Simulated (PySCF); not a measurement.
# NiH₆O₆ (-2): ligand-field states, part 2 of 3

PySCF 2.14.0. Atoms count from 0. Earlier steps stand in the parts before.

## Step 5: Ligand-field states: state-averaged CASSCF (bond length × 0.98) in water

What the job is given:

```
{"job": {"kind": "lf", "basis": {"metal": "x2c-TZVPall", "ligand": "x2c-SVPall"}, "nevpt": true, "solvent": "water", "reuse": true}, "charge": -2, "metal": "Ni", "open_shell": "d6"}
Ni     0.000000     0.000000     0.000000
O      0.000000     0.000000     1.773800
H      0.800000     0.000000     2.313800
O      0.000000     0.000000    -1.773800
H     -0.800000     0.000000    -2.313800
O      1.773800     0.000000     0.000000
H      2.313800     0.800000     0.000000
O     -1.773800     0.000000     0.000000
H     -2.313800    -0.800000     0.000000
O      0.000000     1.773800     0.000000
H      0.000000     2.313800     0.800000
O     -0.000000    -1.773800     0.000000
H     -0.000000    -2.313800    -0.800000
```

Method: state-averaged CASSCF of the metal d shell, SC-NEVPT2 on the averaged canonical orbitals, state-interaction spin-orbit coupling.

What it wrote:

```text
basis functions 162, electrons 84, active (6e, 5o)
start from the orbitals of the previous structure
stage 1: DIIS on the effective Fock matrix, level shift 0.30
cycle   1  E = -1970.0538808664  dE = -1.970e+03  max|g| = 4.601e+00
cycle   2  E = -1971.3789472736  dE = -1.325e+00  max|g| = 2.796e-01
cycle   3  E = -1971.3561323389  dE =  2.281e-02  max|g| = 2.872e-01
cycle   4  E = -1971.3811018552  dE = -2.497e-02  max|g| = 1.331e-01
cycle   5  E = -1970.8527941517  dE =  5.283e-01  max|g| = 4.124e-01
cycle   6  E = -1968.6369121475  dE =  2.216e+00  max|g| = 1.568e+00
cycle   7  E = -1967.7410075550  dE =  8.959e-01  max|g| = 2.007e+00
cycle   8  E = -1967.5056368271  dE =  2.354e-01  max|g| = 2.149e+00
cycle   9  E = -1967.4186141250  dE =  8.702e-02  max|g| = 2.134e+00
cycle  10  E = -1967.4067377491  dE =  1.188e-02  max|g| = 2.079e+00
cycle  11  E = -1967.4106868073  dE = -3.949e-03  max|g| = 2.077e+00
cycle  12  E = -1967.4082365801  dE =  2.450e-03  max|g| = 2.074e+00
cycle  13  E = -1967.4351433089  dE = -2.691e-02  max|g| = 2.086e+00
cycle  14  E = -1967.4722276584  dE = -3.708e-02  max|g| = 2.059e+00
cycle  15  E = -1968.5425811681  dE = -1.070e+00  max|g| = 1.525e+00
stage 2: quasi-Newton rotations from the point of smallest gradient
cycle  17  E = -1971.4019835637  dE = -2.088e-02  max|g| = 1.682e-01
cycle  18  E = -1971.4289484814  dE = -2.696e-02  max|g| = 6.372e-02
cycle  19  E = -1971.4321012467  dE = -3.153e-03  max|g| = 5.453e-03
cycle  20  E = -1971.4323415780  dE = -2.403e-04  max|g| = 3.783e-03
cycle  21  E = -1971.4323682866  dE = -2.671e-05  max|g| = 1.351e-03
cycle  22  E = -1971.4323709058  dE = -2.619e-06  max|g| = 3.197e-04
cycle  23  E = -1971.4323710739  dE = -1.680e-07  max|g| = 1.048e-04
cycle  24  E = -1971.4323711011  dE = -2.728e-08  max|g| = 4.295e-05
cycle  25  E = -1971.4323711031  dE = -1.922e-09  max|g| = 1.261e-05
cycle  26  E = -1971.4323711033  dE = -2.433e-10  max|g| = 5.407e-06
converged average energy = -1971.4323711033

 mult deg   label        CASSCF/cm-1   NEVPT2/cm-1
   1   1   1Ag                 0.0           0.0
   3   1   3Ag              7991.3       30251.9
   3   2   3Eg              7790.7       30295.2
   3   1   3Ag             13630.1       36140.2
   3   2   3Eg             14398.3       37379.6
   1   1   1Ag             15713.2       37904.8
   1   2   1Eg             15610.6       38186.5
   1   1   1Ag             26096.5       48798.7
   5   2   5Eg              8641.4       49359.1
   5   1   5Ag              9384.6       49847.8
   1   2   1Eg             27113.4       51256.7
   3   1   3Ag             27063.6       64256.5
   3   2   3Eg             27360.5       64473.8
   3   2   3Eg             28608.7       66082.1
   3   1   3Ag             29106.7       66765.5
   3   2   3Eg             35551.9       70734.7
   3   1   3Ag             36078.1       71068.8
   3   1   3Ag             33164.0       71906.0
   3   2   3Eg             33327.1       71973.0
   3   2   3Eg             34480.9       73067.2
   1   2   1Eg             37809.0       73391.6
   1   1   1Ag             38404.5       74376.7
   1   2   1Eg             38561.4       75223.5
   1   1   1Ag             40339.6       77236.0
   1   2   1Eg             46752.8       81361.5
   1   1   1Ag             47343.1       81963.2
   1   1   1Ag             45310.3       82216.5
   1   2   1Eg             45861.8       82257.8
   5   2   5Eg             32186.1       82655.5
   1   1   1Ag             47465.0       83100.2
   3   2   3Eg             50534.3       86328.7
   3   1   3Ag             51279.1       86525.0
   3   1   3Ag             47716.6       88458.8
   1   2   1Eg             57285.4       92999.2
   3   2   3Eg             51928.6       97289.2
   1   2   1Eg             60313.6       98255.6
   1   1   1Ag             59826.3       98477.9
   3   2   3Eg             57201.3      101215.6
   3   1   3Ag             58086.9      101223.2
   1   2   1Eg             65467.4      103934.9
   3   1   3Ag             57349.5      104073.1
   3   2   3Eg             58107.7      104544.3
   3   1   3Ag             58340.5      105293.8
   1   1   1Ag             69754.7      106940.4
   3   2   3Eg             62096.3      107011.5
   1   2   1Eg             70025.5      109840.5
   3   1   3Ag             71939.2      110029.3
   1   1   1Ag             67916.5      110623.9
   1   1   1Ag             66976.4      110827.5
   1   2   1Eg             70955.9      111442.8
   1   1   1Ag             71616.8      114169.4
   3   2   3Eg             79907.2      120076.6
   3   1   3Ag             82205.6      120952.9
   3   2   3Eg             81920.2      121501.1
   1   1   1Ag             92743.3      121955.5
   3   1   3Ag             81520.4      122143.9
   1   2   1Eg             92116.2      122149.2
   1   2   1Eg             90080.6      123471.3
   1   1   1Ag             90486.6      127120.4
   1   2   1Eg             86571.6      129451.2

spin-orbit levels / cm-1
      0.00  x1  1Ag 1.00
  30004.43  x2  3Eg 0.93 3Ag 0.06
  30033.11  x2  3Eg 0.51 3Ag 0.48
  30048.09  x1  3Ag 0.72 3Eg 0.28
  30499.67  x2  3Eg 0.55 3Ag 0.45
  30569.92  x1  3Eg 0.99
  30805.95  x1  3Eg 0.71 3Ag 0.28
  35907.21  x1  3Ag 0.85 1Ag 0.08 3Eg 0.06
  36099.43  x2  3Ag 0.92 3Eg 0.05
  36991.23  x2  3Eg 0.84 1Eg 0.13
  37451.39  x2  3Eg 0.95 3Ag 0.04
  37639.36  x1  3Eg 0.77 1Ag 0.13 3Ag 0.10
  37659.59  x1  3Eg 0.97
  38216.63  x1  1Ag 0.77 3Eg 0.20
  38470.39  x2  1Eg 0.84 3Eg 0.15
  48827.61  x1  1Ag 1.00
  48971.08  x2  5Eg 0.92 5Ag 0.08
  49050.44  x1  5Eg 0.83 5Ag 0.17
  49241.21  x1  5Eg 1.00
  49333.50  x2  5Eg 0.90 5Ag 0.10
  49504.89  x2  5Eg 0.79 5Ag 0.21
  49804.27  x1  5Eg 1.00
  49804.35  x1  5Eg 1.00
  50025.74  x2  5Ag 0.79 5Eg 0.21
  50066.81  x2  5Ag 0.82 5Eg 0.18
  50078.34  x1  5Ag 0.83 5Eg 0.17
  51276.90  x2  1Eg 1.00
  64231.61  x2  3Ag 0.90 3Eg 0.07
  64271.88  x1  3Ag 0.97
  64405.64  x2  3Eg 0.91 3Ag 0.06
```

Run time: 14 s. Hardware: 1 thread of Intel Xeon Platinum 8559C, shared host; peak memory 0.42 GiB.

Warnings kept with the result: strongly covalent, metal-shell active space is small for this complex.

Key values:

| quantity | value |
| --- | --- |
| spin-orbit constant ζ | 617 cm⁻¹ |

Powder susceptibility:

| T (K) | χT (cm³ K/mol) | μ(eff) |
| --- | --- | --- |
| 2 | 0.000 | 0.03 |
| 20 | 0.001 | 0.09 |
| 100 | 0.005 | 0.20 |
| 300 | 0.014 | 0.34 |

## Step 6: Ligand-field states: state-averaged CASSCF (bond length × 1.02) in water

What the job is given:

```
{"job": {"kind": "lf", "basis": {"metal": "x2c-TZVPall", "ligand": "x2c-SVPall"}, "nevpt": true, "solvent": "water", "reuse": true}, "charge": -2, "metal": "Ni", "open_shell": "d6"}
Ni     0.000000     0.000000     0.000000
O      0.000000     0.000000     1.846200
H      0.800000     0.000000     2.386200
O      0.000000     0.000000    -1.846200
H     -0.800000     0.000000    -2.386200
O      1.846200     0.000000     0.000000
H      2.386200     0.800000     0.000000
O     -1.846200     0.000000     0.000000
H     -2.386200    -0.800000     0.000000
O      0.000000     1.846200     0.000000
H      0.000000     2.386200     0.800000
O     -0.000000    -1.846200     0.000000
H     -0.000000    -2.386200    -0.800000
```

Level: state-averaged CASSCF of the metal d shell, SC-NEVPT2 on the averaged canonical orbitals, state-interaction spin-orbit coupling.

What it wrote:

```text
basis functions 162, electrons 84, active (6e, 5o)
start from the orbitals of the previous structure
stage 1: DIIS on the effective Fock matrix, level shift 0.30
cycle   1  E = -1969.8855309881  dE = -1.970e+03  max|g| = 4.368e+00
cycle   2  E = -1971.3917348711  dE = -1.506e+00  max|g| = 2.921e-01
cycle   3  E = -1971.3346581869  dE =  5.708e-02  max|g| = 4.043e-01
cycle   4  E = -1971.2730656515  dE =  6.159e-02  max|g| = 1.707e-01
cycle   5  E = -1970.5857081616  dE =  6.874e-01  max|g| = 6.699e-01
cycle   6  E = -1968.7197948122  dE =  1.866e+00  max|g| = 1.793e+00
cycle   7  E = -1968.4328174322  dE =  2.870e-01  max|g| = 1.854e+00
cycle   8  E = -1968.4765431688  dE = -4.373e-02  max|g| = 1.797e+00
cycle   9  E = -1968.5426709372  dE = -6.613e-02  max|g| = 1.713e+00
cycle  10  E = -1968.5552536566  dE = -1.258e-02  max|g| = 1.688e+00
cycle  11  E = -1968.5579568247  dE = -2.703e-03  max|g| = 1.675e+00
cycle  12  E = -1968.6713875911  dE = -1.134e-01  max|g| = 1.573e+00
cycle  13  E = -1968.7290569294  dE = -5.767e-02  max|g| = 1.549e+00
cycle  14  E = -1968.8539684526  dE = -1.249e-01  max|g| = 1.492e+00
cycle  15  E = -1970.2002321052  dE = -1.346e+00  max|g| = 9.520e-01
stage 2: quasi-Newton rotations from the point of smallest gradient
cycle  17  E = -1971.4151968216  dE = -1.421e-01  max|g| = 9.153e-02
cycle  19  E = -1971.4519188911  dE = -3.672e-02  max|g| = 6.274e-02
cycle  20  E = -1971.4623128221  dE = -1.039e-02  max|g| = 8.078e-02
cycle  23  E = -1971.4738534387  dE = -1.154e-02  max|g| = 1.902e-02
cycle  24  E = -1971.4747355345  dE = -8.821e-04  max|g| = 6.116e-03
cycle  25  E = -1971.4747945737  dE = -5.904e-05  max|g| = 1.152e-03
cycle  26  E = -1971.4748000837  dE = -5.510e-06  max|g| = 5.184e-04
cycle  27  E = -1971.4748013092  dE = -1.225e-06  max|g| = 2.232e-04
cycle  28  E = -1971.4748015933  dE = -2.841e-07  max|g| = 1.212e-04
cycle  29  E = -1971.4748016758  dE = -8.242e-08  max|g| = 3.958e-05
cycle  30  E = -1971.4748016840  dE = -8.289e-09  max|g| = 1.715e-05
cycle  31  E = -1971.4748016856  dE = -1.508e-09  max|g| = 4.897e-06
converged average energy = -1971.4748016856

 mult deg   label        CASSCF/cm-1   NEVPT2/cm-1
   1   1   1Ag                 0.0           0.0
   3   1   3Ag              2140.8       31276.1
   3   2   3Eg              1911.7       31315.3
   3   1   3Ag              7091.3       37793.8
   1   1   1Ag              9823.4       38504.9
   1   2   1Eg              9691.8       38990.6
   3   2   3Eg              7840.3       39469.5
   5   2   5Eg             -1309.2       49988.0
   5   1   5Ag              -511.5       50511.9
   1   1   1Ag             18838.9       51261.1
   1   2   1Eg             19662.8       54716.1
   3   1   3Ag             16620.1       64043.9
   3   2   3Eg             16963.9       64219.4
   3   2   3Eg             18333.8       65547.3
   3   1   3Ag             18776.9       66507.8
   3   2   3Eg             25257.7       70096.9
   3   1   3Ag             25874.3       70423.8
   1   2   1Eg             27918.2       72208.8
   3   1   3Ag             22942.0       72493.5
   3   2   3Eg             23110.4       72561.8
   1   1   1Ag             28417.6       73410.3
   3   2   3Eg             24332.1       73705.8
   1   2   1Eg             28341.9       74887.0
   1   1   1Ag             30148.5       77340.5
   1   2   1Eg             36399.9       80363.0
   5   2   5Eg             18794.5       81006.3
   1   1   1Ag             37026.8       81304.0
   1   1   1Ag             34593.9       82354.2
   1   2   1Eg             35247.4       82512.5
   1   1   1Ag             36663.7       83401.8
   3   1   3Ag             39621.8       87921.5
   3   2   3Eg             39291.1       88201.4
   3   1   3Ag             36398.7       89156.0
   3   2   3Eg             37858.3       93820.6
   1   2   1Eg             45904.2       94214.3
   3   1   3Ag             45482.3       97560.8
   3   2   3Eg             44464.6       98015.3
   1   2   1Eg             48288.1       98855.4
   1   1   1Ag             47666.8       98973.2
   1   2   1Eg             53309.9      101052.3
   3   1   3Ag             44218.6      102311.1
   3   2   3Eg             45053.0      102401.4
   1   1   1Ag             57471.3      103332.4
   3   1   3Ag             45121.4      103476.7
   3   2   3Eg             48782.3      104802.0
   1   2   1Eg             58359.3      105946.8
   3   1   3Ag             60143.4      108231.4
   1   1   1Ag             53873.2      108251.8
   1   1   1Ag             54676.5      108484.5
   1   2   1Eg             57123.9      109312.3
   1   1   1Ag             58467.4      111584.3
   3   2   3Eg             66518.2      117505.5
   1   2   1Eg             80250.3      117581.6
   3   1   3Ag             69090.7      118287.3
   3   2   3Eg             68707.1      118703.8
   3   1   3Ag             68177.1      119649.2
   1   1   1Ag             81264.1      120229.3
   1   2   1Eg             77018.4      123168.2
   1   1   1Ag             77104.0      123984.0
   1   2   1Eg             72906.0      126031.8

spin-orbit levels / cm-1
      0.00  x1  1Ag 1.00
  31009.40  x2  3Eg 0.97
  31043.42  x2  3Ag 0.51 3Eg 0.48
  31061.42  x1  3Ag 0.71 3Eg 0.28
  31530.80  x2  3Eg 0.54 3Ag 0.45
  31606.05  x1  3Eg 0.99
  31843.19  x1  3Eg 0.71 3Ag 0.28
  37394.60  x1  3Ag 0.71 1Ag 0.25 3Eg 0.04
  37722.42  x2  3Ag 0.90 1Eg 0.06 3Eg 0.03
  38639.83  x2  1Eg 0.54 3Eg 0.38 3Ag 0.08
  38833.86  x1  1Ag 0.70 3Ag 0.28
  39490.21  x2  3Eg 0.94 1Eg 0.04
  39718.55  x1  3Eg 1.00
  39773.52  x2  3Eg 0.63 1Eg 0.36
  39840.87  x1  3Eg 0.93 1Ag 0.06
  49594.11  x2  5Eg 0.93 5Ag 0.07
  49680.86  x1  5Eg 0.84 5Ag 0.16
  49863.72  x1  5Eg 1.00
  49962.64  x2  5Eg 0.90 5Ag 0.09
  50140.26  x2  5Eg 0.81 5Ag 0.19
  50431.81  x1  5Eg 1.00
  50431.87  x1  5Eg 1.00
  50676.70  x2  5Ag 0.81 5Eg 0.19
  50716.31  x2  5Ag 0.83 5Eg 0.17
  50727.36  x1  5Ag 0.84 5Eg 0.16
  51284.22  x1  1Ag 1.00
  54726.27  x2  1Eg 1.00
  64001.13  x2  3Ag 0.82 3Eg 0.13
  64049.18  x1  3Ag 0.97
  64137.11  x2  3Eg 0.81 3Ag 0.14 3Eg 0.04
```

Run time: 15 s. Hardware: 1 thread of Intel Xeon Platinum 8559C, shared host; peak memory 0.42 GiB.

Warnings kept with the result: strongly covalent, metal-shell active space is small for this complex.

Key values:

| quantity | value |
| --- | --- |
| spin-orbit constant ζ | 610 cm⁻¹ |

Powder susceptibility:

| T (K) | χT (cm³ K/mol) | μ(eff) |
| --- | --- | --- |
| 2 | 0.000 | 0.03 |
| 20 | 0.001 | 0.09 |
| 100 | 0.005 | 0.19 |
| 300 | 0.014 | 0.34 |

## Step 7: Ligand-field states: state-averaged CASSCF (bond length × 1.05) in water

What the job is given:

```
{"job": {"kind": "lf", "basis": {"metal": "x2c-TZVPall", "ligand": "x2c-SVPall"}, "nevpt": true, "solvent": "water", "reuse": true}, "charge": -2, "metal": "Ni", "open_shell": "d6"}
Ni     0.000000     0.000000     0.000000
O      0.000000     0.000000     1.900500
H      0.800000     0.000000     2.440500
O      0.000000     0.000000    -1.900500
H     -0.800000     0.000000    -2.440500
O      1.900500     0.000000     0.000000
H      2.440500     0.800000     0.000000
O     -1.900500     0.000000     0.000000
H     -2.440500    -0.800000     0.000000
O      0.000000     1.900500     0.000000
H      0.000000     2.440500     0.800000
O     -0.000000    -1.900500     0.000000
H     -0.000000    -2.440500    -0.800000
```

Method: state-averaged CASSCF of the metal d shell, SC-NEVPT2 on the averaged canonical orbitals, state-interaction spin-orbit coupling.

What it wrote:

```text
basis functions 162, electrons 84, active (6e, 5o)
start from the orbitals of the previous structure
stage 1: DIIS on the effective Fock matrix, level shift 0.30
cycle   1  E = -1970.8561737304  dE = -1.971e+03  max|g| = 2.380e+00
cycle   2  E = -1971.4567002835  dE = -6.005e-01  max|g| = 1.639e-01
cycle   3  E = -1971.4592442218  dE = -2.544e-03  max|g| = 1.028e-01
cycle   4  E = -1971.1786860175  dE =  2.806e-01  max|g| = 3.319e-01
cycle   5  E = -1970.7253226820  dE =  4.534e-01  max|g| = 5.935e-01
cycle   6  E = -1969.6203329899  dE =  1.105e+00  max|g| = 1.212e+00
cycle   7  E = -1968.7957663870  dE =  8.246e-01  max|g| = 1.700e+00
cycle   8  E = -1968.4495027120  dE =  3.463e-01  max|g| = 1.862e+00
cycle   9  E = -1968.3571536091  dE =  9.235e-02  max|g| = 1.893e+00
cycle  10  E = -1968.2957816264  dE =  6.137e-02  max|g| = 1.921e+00
cycle  11  E = -1968.3558965420  dE = -6.011e-02  max|g| = 1.856e+00
cycle  12  E = -1968.3872274748  dE = -3.133e-02  max|g| = 1.835e+00
cycle  13  E = -1968.3501770797  dE =  3.705e-02  max|g| = 1.864e+00
cycle  14  E = -1969.0613456209  dE = -7.112e-01  max|g| = 1.458e+00
cycle  15  E = -1970.1885766666  dE = -1.127e+00  max|g| = 7.926e-01
stage 2: quasi-Newton rotations from the point of smallest gradient
cycle  18  E = -1971.4729669718  dE = -1.372e-02  max|g| = 4.816e-02
cycle  19  E = -1971.4778487705  dE = -4.882e-03  max|g| = 5.752e-02
cycle  20  E = -1971.4836050480  dE = -5.756e-03  max|g| = 9.630e-03
cycle  21  E = -1971.4838764127  dE = -2.714e-04  max|g| = 2.043e-03
cycle  22  E = -1971.4839290160  dE = -5.260e-05  max|g| = 1.666e-03
cycle  23  E = -1971.4839410415  dE = -1.203e-05  max|g| = 6.348e-04
cycle  24  E = -1971.4839426326  dE = -1.591e-06  max|g| = 1.349e-04
cycle  25  E = -1971.4839427373  dE = -1.047e-07  max|g| = 5.211e-05
cycle  26  E = -1971.4839427507  dE = -1.349e-08  max|g| = 1.841e-05
cycle  27  E = -1971.4839427524  dE = -1.646e-09  max|g| = 5.344e-06
converged average energy = -1971.4839427524

 mult deg   label        CASSCF/cm-1   NEVPT2/cm-1
   1   1   1Ag                 0.0           0.0
   3   1   3Ag             -2680.4       33255.7
   3   2   3Eg             -2937.0       33267.3
   1   1   1Ag              4980.7       39058.5
   1   2   1Eg              4775.5       40585.1
   3   1   3Ag              1565.7       40890.7
   3   2   3Eg              2236.1       43371.0
   5   2   5Eg             -9077.2       52932.7
   5   1   5Ag             -8227.6       53489.4
   1   1   1Ag             12521.7       55472.9
   1   2   1Eg             13062.8       60058.3
   3   1   3Ag              8360.6       66126.4
   3   2   3Eg              8753.5       66194.7
   3   2   3Eg             10239.8       66880.0
   3   1   3Ag             10592.8       68355.7
   3   2   3Eg             17210.8       71153.1
   3   1   3Ag             17900.1       71501.8
   1   2   1Eg             20455.8       73729.6
   1   1   1Ag             20601.6       74257.2
   3   1   3Ag             14905.0       75332.2
   3   2   3Eg             15080.0       75385.5
   1   2   1Eg             20093.8       75923.9
   3   2   3Eg             16323.7       76572.9
   1   1   1Ag             22123.8       79596.3
   1   2   1Eg             28306.2       80962.4
   1   1   1Ag             28915.3       82338.4
   5   2   5Eg              8983.9       82852.5
   1   1   1Ag             26148.1       84700.1
   1   2   1Eg             26866.4       84899.4
   1   1   1Ag             28140.7       85824.6
   3   2   3Eg             30149.7       89968.8
   3   1   3Ag             30537.6       90782.2
   3   3   3Eg             27699.9       94261.1
   1   2   1Eg             36951.6       97242.1
   3   1   3Ag             36126.6       97906.3
   3   2   3Eg             35023.3       99237.7
   1   1   1Ag             38293.6      101249.0
   1   2   1Eg             39010.8      101289.7
   1   2   1Eg             44171.9      101351.1
   3   2   3Eg             35466.5      103187.9
   1   1   1Ag             48136.3      103536.8
   3   1   3Ag             34558.2      103952.6
   3   1   3Ag             35398.4      105070.1
   1   2   1Eg             48947.4      105627.7
   3   2   3Eg             38936.6      105997.4
   1   1   1Ag             44109.2      109063.7
   1   1   1Ag             44804.0      109289.2
   3   1   3Ag             51237.0      109693.5
   1   2   1Eg             47330.6      110606.9
   1   1   1Ag             48647.0      112323.3
   3   2   3Eg             56710.5      117958.1
   1   2   1Eg             71063.1      118132.9
   3   1   3Ag             59344.4      119012.1
   3   2   3Eg             58964.2      119271.2
   3   1   3Ag             58462.6      119984.4
   1   1   1Ag             72580.9      120850.4
   1   2   1Eg             67079.0      123767.4
   1   1   1Ag             67061.8      124056.9
   3   1   3Ag             66696.2      124998.8
   3   2   3Eg             68751.9      125504.4

spin-orbit levels / cm-1
      0.00  x1  1Ag 1.00
  32943.23  x2  3Eg 0.99
  32998.44  x2  3Ag 0.51 3Eg 0.49
  33023.03  x1  3Ag 0.70 3Eg 0.30
  33508.10  x2  3Eg 0.51 3Ag 0.48
  33578.42  x1  3Eg 0.99
  33820.76  x1  3Eg 0.70 3Ag 0.29
  38858.65  x1  1Ag 0.90 3Ag 0.09
  40335.98  x2  1Eg 0.76 3Ag 0.19 3Eg 0.04
  41038.36  x2  3Ag 0.79 1Eg 0.19
  41076.90  x1  3Ag 0.90 1Ag 0.09
  43299.93  x2  3Eg 0.96
  43436.67  x2  3Eg 0.97
  43569.19  x1  3Eg 1.00
  43629.08  x1  3Eg 0.98
  52532.06  x2  5Eg 0.93 5Ag 0.06
  52626.04  x1  5Eg 0.85 5Ag 0.15
  52799.77  x1  5Eg 1.00
  52904.78  x2  5Eg 0.91 5Ag 0.09
  53086.91  x2  5Eg 0.83 5Ag 0.17
  53370.12  x2  5Eg 1.00
  53639.38  x2  5Ag 0.83 5Eg 0.17
  53677.17  x2  5Ag 0.84 5Eg 0.15
  53687.65  x1  5Ag 0.85 5Eg 0.15
  55489.44  x1  1Ag 1.00
  60055.26  x2  1Eg 0.99
  65966.92  x2  3Eg 0.60 3Ag 0.22 3Eg 0.17
  66098.80  x1  3Ag 0.88 3Eg 0.06 3Eg 0.05
  66108.34  x2  3Ag 0.64 3Eg 0.28 3Eg 0.07
  66155.05  x2  3Eg 0.85 3Ag 0.09 3Eg 0.05
```

Run time: 14 s. Hardware: 1 thread of Intel Xeon Platinum 8559C, shared host; peak memory 0.44 GiB.

Warnings kept with the result: strongly covalent, metal-shell active space is small for this complex.

Key values:

| quantity | value |
| --- | --- |
| spin-orbit constant ζ | 602 cm⁻¹ |

Powder susceptibility:

| T (K) | χT (cm³ K/mol) | μ(eff) |
| --- | --- | --- |
| 2 | 0.000 | 0.03 |
| 20 | 0.001 | 0.09 |
| 100 | 0.004 | 0.19 |
| 300 | 0.013 | 0.33 |

(Part 2 of 3 ends here.)
